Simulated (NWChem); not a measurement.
# C3H6Si; SMILES CC#C[SiH3]

Program: NWChem. Medium grid unless said otherwise, to which SCAN and Minnesota functionals are sensitive. The geometry was optimised at B3LYP/6-31G* (spherical d). Total energies of different functionals are on different scales.

| level | energy (Ha) | highest occupied level (eV) | orbital gap (eV) | dipole (D) |
|---|---|---|---|---|
| PBE/def2-TZVP | -407.0966 | -6.54 | 5.79 | 1.71 |
| B3LYP/def2-TZVP | -407.4464 | [?] | [?] | 1.67 |
| r2SCAN/def2-TZVP | -407.3107 | -6.77 | 6.26 | 1.80 |
| Hartree-Fock/def2-TZVP | -406.0354 | -10.39 | 13.88 | 1.71 |
| CAM-B3LYP/def2-TZVP | -407.3510 | -9.05 | 10.36 | 1.65 |
| PW6B95/def2-TZVP | -407.8286 | -7.80 | 8.05 | 1.67 |

**Question.** Fill in the missing entries.

**Answer.** 
- B3LYP/def2-TZVP, highest occupied level (eV): -7.49
- B3LYP/def2-TZVP, orbital gap (eV): 7.47
